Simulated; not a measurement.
# FePb: magnetic states, part 2 of 2

This session on FePb sets out to sweep the held total moment.

DFT PBE, scalar-relativistic, plane waves, PAW. The steps go on from the part before.

**6. Held total moment: 2 μB**

input.yaml reads:

```yaml
crystal:
  lattice:
    - [3.3986418556, 0.0, 0.0]
    - [0.0, 3.3986418556, 0.0]
    - [0.0, 0.0, 3.3986418556]
  atoms:
    - { symbol: Fe, position: [0.0, 0.0, 0.0] }
    - { symbol: Pb, position: [0.5, 0.5, 0.5] }
basis:
  ecutwfc: 420
kpoints:
  mp_grid: { grid: [12, 12, 12] }
hamiltonian:
  xc: pbe
scf:
  occupations: { method: gaussian, width: 0.1 }
  lower_state_search: "off"
output:
  forces: true
  stress: true
  eigenvalues: true
magnetization:
  spin_polarized: true
  initial_magnetization: 2.0
  spin_locking: { lock_magnetization: hard }
```

On the command line:

```console
$ dft run input.yaml --threads 1 --pin off --max-ram 2560MiB --backend cpu --events-out ev --progress --plain --runs-dir out
```

Standard output (excerpt; [...] marks lines left out):

```text
Warning: output.stress: scf.convergence.dr2_threshold = 1e-7 eV (the SCF's general default) is looser than the 2e-10 eV advised for a printed stress (1e-10 eV for each atom of the cell: 2). What an SCF threshold leaves in a stress goes as its square root, and in the free energy as the [...]
Warning: RAYON_NUM_THREADS=1 ignored (pool sized by the plan → 1); use --threads N
[...]
Pseudopotentials: kind: paw
Pseudopotential: Fe, paw, valence charge 16, recommended cutoff 420 eV (normal), Fe.paw
Pseudopotential: Pb, paw, valence charge 14, recommended cutoff 420 eV (normal), Pb.paw
Functional definition: PBE
[...]
Crystal: 2 atoms, lattice volume = 39.257 Å³
Basis set: ecut = 420 eV, 751 PW (Γ), exchange–correlation on 48×48×48 points (8 copies of the dense FFT grid, shifted against one another)
Bands: 20, of which v1, the nominal top of the filled ones, is band 15 counted from 1 (14 counted from 0)
Symmetry: 48 space group operations
Space group: Pm-3m (ITA 221), of the structure as read, at distance tolerance 3.4e-5 Å
[...]
Magnetization: 2.0000 μB (16.0000 up, 14.0000 down)
Absolute magnetization: 2.6202 μB (∫|ρ↑−ρ↓|, with the PAW one-centre terms)
Spin contamination: 0.1741 ħ² per cell (⟨S²⟩ above its minimum at these occupations)
Per-site moments (μB) at R_I (Å): [(2.304593275603351, 1.2141154514423074), (-0.11309961567447804, 1.2141154514423074)]
Free energy (F): -16385.404463 eV
[...]
E sigma→0 (E₀):  -16385.395680 eV
Entropy (-TS):   -0.017566 eV (-8.783 meV/atom)
Fermi energy:    14.053009 (↑ 13.803314, ↓ 14.302704) eV
[...]
--- Forces (eV/Å), atoms counted from 1 ---
  atom   1  Fe    -0.00000000     0.00000000     0.00000000
  atom   2  Pb     0.00000000    -0.00000000     0.00000000
[...]
--- Stress (GPa, compression-positive) ---
       -3.077186       0.000000       0.000000
        0.000000      -3.077186       0.000000
        0.000000       0.000000      -3.077186
  P = ⅓ Tr σ = -3.0772 GPa (-30.772 kbar)
--- Band table (eV; the first three rows and the last of 168) ---
  k-point 0 ↑: bands = ["-73.7690", "-39.8536", "-39.8536", "-39.8536", "-2.9188", "-2.9188", "-2.5576", "-2.5576", "-2.5576", "2.4118", "11.6208", "11.6208", "12.4703", "12.4703", "12.4703", "16.6137", "16.6137", "16.6137", "18.5377", "22.5152"]
[...]
```

Wall time 8.3 s (1 thread of Arm Neoverse V2, shared host); peak memory 0.38 GiB.

This run gives -8192.6978 eV/atom at zero smearing, pressure -3.08 GPa and no gap on the mesh. Site moments in spheres: Fe +2.30, Pb -0.11 μB; cell moment 2.00 μB.

**7. Held total moment: 2.5 μB**

Edit input.yaml of step 6 so:

```diff
@@ -23,3 +23,3 @@
   spin_polarized: true
-  initial_magnetization: 2.0
+  initial_magnetization: 2.5
   spin_locking: { lock_magnetization: hard }
```

On the command line:

```console
$ dft run input.yaml --threads 1 --pin off --max-ram 2560MiB --backend cpu --events-out ev --progress --plain --runs-dir out
```

Standard output (excerpt; [...] marks lines left out):

```text
[...]
SCF converged after 11 iterations
Stability checked in part: among states of this total moment the steps that led to this state did not find it unstable. No probe was made; neither looks for a lower state of another moment (fixed_total_moment; see scf.lower_state_search)
Magnetization: 2.5000 μB (16.2500 up, 13.7500 down)
Absolute magnetization: 2.8756 μB (∫|ρ↑−ρ↓|, with the PAW one-centre terms)
Spin contamination: 0.1435 ħ² per cell (⟨S²⟩ above its minimum at these occupations)
Per-site moments (μB) at R_I (Å): [(2.6707518225900064, 1.2141154514423074), (-0.055841055548702154, 1.2141154514423074)]
Free energy (F): -16385.489134 eV
[...]
E sigma→0 (E₀):  -16385.483979 eV
Entropy (-TS):   -0.010310 eV (-5.155 meV/atom)
Fermi energy:    14.168674 (↑ 14.118229, ↓ 14.219119) eV
[...]
--- Forces (eV/Å), atoms counted from 1 ---
  atom   1  Fe     0.00000000     0.00000000    -0.00000000
  atom   2  Pb     0.00000000     0.00000000     0.00000000
[...]
--- Stress (GPa, compression-positive) ---
       -0.339419       0.000000       0.000000
        0.000000      -0.339419       0.000000
        0.000000       0.000000      -0.339419
  P = ⅓ Tr σ = -0.3394 GPa (-3.394 kbar)
--- Band table (eV; the first three rows and the last of 168) ---
  k-point 0 ↑: bands = ["-74.1436", "-40.2211", "-40.2211", "-40.2211", "-2.8290", "-2.8290", "-2.4681", "-2.4681", "-2.4681", "2.3977", "11.3618", "11.3618", "12.1160", "12.1160", "12.1160", "16.5757", "16.5757", "16.5757", "18.4592", "22.4367", "22.4367"]
[...]
```

Wall time 7.8 s (1 thread of Arm Neoverse V2, shared host); peak memory 0.38 GiB.

This run gives -8192.7420 eV/atom at zero smearing, pressure -0.34 GPa and no gap on the mesh. Site moments in spheres: Fe +2.67, Pb -0.06 μB; cell moment 2.50 μB.

**8. Held total moment: 3 μB**

Edit input.yaml of step 7 so:

```diff
@@ -23,3 +23,3 @@
   spin_polarized: true
-  initial_magnetization: 2.5
+  initial_magnetization: 3.0
   spin_locking: { lock_magnetization: hard }
```

On the command line:

```console
$ dft run input.yaml --threads 1 --pin off --max-ram 2560MiB --backend cpu --events-out ev --progress --plain --runs-dir out
```

Standard output (excerpt; [...] marks lines left out):

```text
Warning: output.stress: scf.convergence.dr2_threshold = 1e-7 eV (the SCF's general default) is looser than the 2e-10 eV advised for a printed stress (1e-10 eV for each atom of the cell: 2). What an SCF threshold leaves in a stress goes as its square root, and in the free energy as the [...]
Warning: RAYON_NUM_THREADS=1 ignored (pool sized by the plan → 1); use --threads N
[...]
Pseudopotentials: kind: paw
Pseudopotential: Fe, paw, valence charge 16, recommended cutoff 420 eV (normal), Fe.paw
Pseudopotential: Pb, paw, valence charge 14, recommended cutoff 420 eV (normal), Pb.paw
Functional definition: PBE
[...]
Crystal: 2 atoms, lattice volume = 39.257 Å³
Basis set: ecut = 420 eV, 751 PW (Γ), exchange–correlation on 48×48×48 points (8 copies of the dense FFT grid, shifted against one another)
Bands: 21, of which v1, the nominal top of the filled ones, is band 15 counted from 1 (14 counted from 0)
Symmetry: 48 space group operations
Space group: Pm-3m (ITA 221), of the structure as read, at distance tolerance 3.4e-5 Å
[...]
SCF converged after 10 iterations
Stability checked in part: among states of this total moment the steps that led to this state did not find it unstable. No probe was made; neither looks for a lower state of another moment (fixed_total_moment; see scf.lower_state_search)
Magnetization: 3.0000 μB (16.5000 up, 13.5000 down)
Absolute magnetization: 3.0826 μB (∫|ρ↑−ρ↓|, with the PAW one-centre terms)
Spin contamination: 0.0970 ħ² per cell (⟨S²⟩ above its minimum at these occupations)
Per-site moments (μB) at R_I (Å): [(2.9700755661028757, 1.2141154514423074), (0.025601011951578347, 1.2141154514423074)]
Free energy (F): -16385.430549 eV
[...]
E sigma→0 (E₀):  -16385.424392 eV
Entropy (-TS):   -0.012314 eV (-6.157 meV/atom)
Fermi energy:    14.400314 (↑ 14.755714, ↓ 14.044914) eV
[...]
--- Forces (eV/Å), atoms counted from 1 ---
  atom   1  Fe    -0.00000000     0.00000000     0.00000000
  atom   2  Pb     0.00000000     0.00000000    -0.00000000
[...]
--- Stress (GPa, compression-positive) ---
        2.452967      -0.000000       0.000000
       -0.000000       2.452967       0.000000
        0.000000       0.000000       2.452967
  P = ⅓ Tr σ = 2.4530 GPa (24.530 kbar)
--- Band table (eV; the first three rows and the last of 168) ---
[... band rows left out ...]
[...]
```

It took 6.6 s on 1 thread of Arm Neoverse V2, shared host; peak memory 0.38 GiB.

This run gives -8192.7122 eV/atom at zero smearing, pressure 2.45 GPa and no gap on the mesh. Site moments in spheres: Fe +2.97 μB; cell moment 3.00 μB.

**9. Held total moment set to 3.5 μB**

Edit input.yaml of step 8 so:

```diff
@@ -23,3 +23,3 @@
   spin_polarized: true
-  initial_magnetization: 3.0
+  initial_magnetization: 3.5
   spin_locking: { lock_magnetization: hard }
```

On the command line:

```console
$ dft run input.yaml --threads 1 --pin off --max-ram 2560MiB --backend cpu --events-out ev --progress --plain --runs-dir out
```

Standard output (excerpt; [...] marks lines left out):

```text
[...]
SCF converged after 10 iterations
Stability checked in part: among states of this total moment the steps that led to this state did not find it unstable. No probe was made; neither looks for a lower state of another moment (fixed_total_moment; see scf.lower_state_search)
Magnetization: 3.5000 μB (16.7500 up, 13.2500 down)
Absolute magnetization: 3.5002 μB (∫|ρ↑−ρ↓|, with the PAW one-centre terms)
Spin contamination: 0.0610 ħ² per cell (⟨S²⟩ above its minimum at these occupations)
Per-site moments (μB) at R_I (Å): [(3.239393703821374, 1.2141154514423074), (0.11657704776338862, 1.2141154514423074)]
Free energy (F): -16385.177543 eV
[...]
E sigma→0 (E₀):  -16385.171562 eV
Entropy (-TS):   -0.011962 eV (-5.981 meV/atom)
Fermi energy:    14.547968 (↑ 15.227605, ↓ 13.868332) eV
[...]
--- Forces (eV/Å), atoms counted from 1 ---
  atom   1  Fe     0.00000000     0.00000000     0.00000000
  atom   2  Pb     0.00000000     0.00000000     0.00000000
[...]
--- Stress (GPa, compression-positive) ---
        5.859708      -0.000000       0.000000
       -0.000000       5.859708       0.000000
        0.000000       0.000000       5.859708
  P = ⅓ Tr σ = 5.8597 GPa (58.597 kbar)
--- Band table (eV; the first three rows and the last of 168) ---
  k-point 0 ↑: bands = ["-74.9485", "-41.0077", "-41.0077", "-41.0077", "-2.6636", "-2.6636", "-2.3040", "-2.3040", "-2.3040", "2.3170", "10.7877", "10.7877", "11.3698", "11.3698", "11.3698", "16.4353", "16.4353", "16.4353", "18.2744", "22.2245", "22.2245"]
[...]
```

Run time: 6.7 s. Hardware: 1 thread of Arm Neoverse V2, shared host; peak memory 0.38 GiB.

This run gives -8192.5858 eV/atom at zero smearing, pressure 5.86 GPa and no gap on the mesh. Site moments in spheres: Fe +3.24, Pb +0.12 μB; cell moment 3.50 μB.

**10. Held total moment set to 4 μB**

Edit input.yaml of step 9 so:

```diff
@@ -23,3 +23,3 @@
   spin_polarized: true
-  initial_magnetization: 3.5
+  initial_magnetization: 4.0
   spin_locking: { lock_magnetization: hard }
```

On the command line:

```console
$ dft run input.yaml --threads 1 --pin off --max-ram 2560MiB --backend cpu --events-out ev --progress --plain --runs-dir out
```

Standard output (excerpt; [...] marks lines left out):

```text
Warning: output.stress: scf.convergence.dr2_threshold = 1e-7 eV (the SCF's general default) is looser than the 2e-10 eV advised for a printed stress (1e-10 eV for each atom of the cell: 2). What an SCF threshold leaves in a stress goes as its square root, and in the free energy as the [...]
Warning: RAYON_NUM_THREADS=1 ignored (pool sized by the plan → 1); use --threads N
[...]
Pseudopotentials: kind: paw
Pseudopotential: Fe, paw, valence charge 16, recommended cutoff 420 eV (normal), Fe.paw
Pseudopotential: Pb, paw, valence charge 14, recommended cutoff 420 eV (normal), Pb.paw
Functional definition: PBE
[...]
Crystal: 2 atoms, lattice volume = 39.257 Å³
Basis set: ecut = 420 eV, 751 PW (Γ), exchange–correlation on 48×48×48 points (8 copies of the dense FFT grid, shifted against one another)
Bands: 21, of which v1, the nominal top of the filled ones, is band 15 counted from 1 (14 counted from 0)
Symmetry: 48 space group operations
Space group: Pm-3m (ITA 221), of the structure as read, at distance tolerance 3.4e-5 Å
[...]
an eigenvalue changed by more than its tolerance at an iteration that met the thresholds in force, so the SCF went on 1 time: the last check found none over its tolerance
Magnetization: 4.0000 μB (17.0000 up, 13.0000 down)
Absolute magnetization: 3.9999 μB (∫|ρ↑−ρ↓|, with the PAW one-centre terms)
Spin contamination: 0.0368 ħ² per cell (⟨S²⟩ above its minimum at these occupations)
Per-site moments (μB) at R_I (Å): [(3.504861282480751, 1.2141154514423074), (0.19884420131821948, 1.2141154514423074)]
Free energy (F): -16384.733384 eV
[...]
E sigma→0 (E₀):  -16384.726988 eV
Entropy (-TS):   -0.012793 eV (-6.396 meV/atom)
Fermi energy:    14.754911 (↑ 15.839853, ↓ 13.669970) eV
[...]
--- Forces (eV/Å), atoms counted from 1 ---
  atom   1  Fe    -0.00000000     0.00000000     0.00000000
  atom   2  Pb     0.00000000    -0.00000000     0.00000000
[...]
--- Stress (GPa, compression-positive) ---
        9.494496       0.000000       0.000000
        0.000000       9.494496       0.000000
        0.000000       0.000000       9.494496
  P = ⅓ Tr σ = 9.4945 GPa (94.945 kbar)
--- Band table (eV; the first three rows and the last of 168) ---
[... band rows left out ...]
[...]
```

Run time: 9.2 s. Hardware: 1 thread of Arm Neoverse V2, shared host; peak memory 0.39 GiB.

Result: -8192.3635 eV/atom at zero smearing, pressure 9.49 GPa and no gap on the mesh. Site moments in spheres: Fe +3.50, Pb +0.20 μB; cell moment 4.00 μB.

**11. What the held total moment changes**

The total moment of the cell is held at each value, at fixed atoms.

```tsv
held moment (μB/cell)	energy above the lowest (meV/atom)	pressure (GPa)
0.00	246	-10.0
0.50	240	-9.3
1.00	197	-7.9
1.50	124	-5.8
2.00	44.1	-3.1
2.50	0.00	-0.3
3.00	29.8	2.5
3.50	156	5.9
4.00	378	9.5
```

**12. What came out**

What follows sums up all 2 parts.

```
                    quantity         value
held moment of lowest energy  2.50 μB/cell
```

**Reading.** The energy is lowest at 2.50 μB per cell on this grid, 246 meV/atom under the state without net moment. The pressure climbs by 19.5 GPa from the first to the last point: a larger moment wants a larger cell. Spin-orbit coupling is left out for Pb.
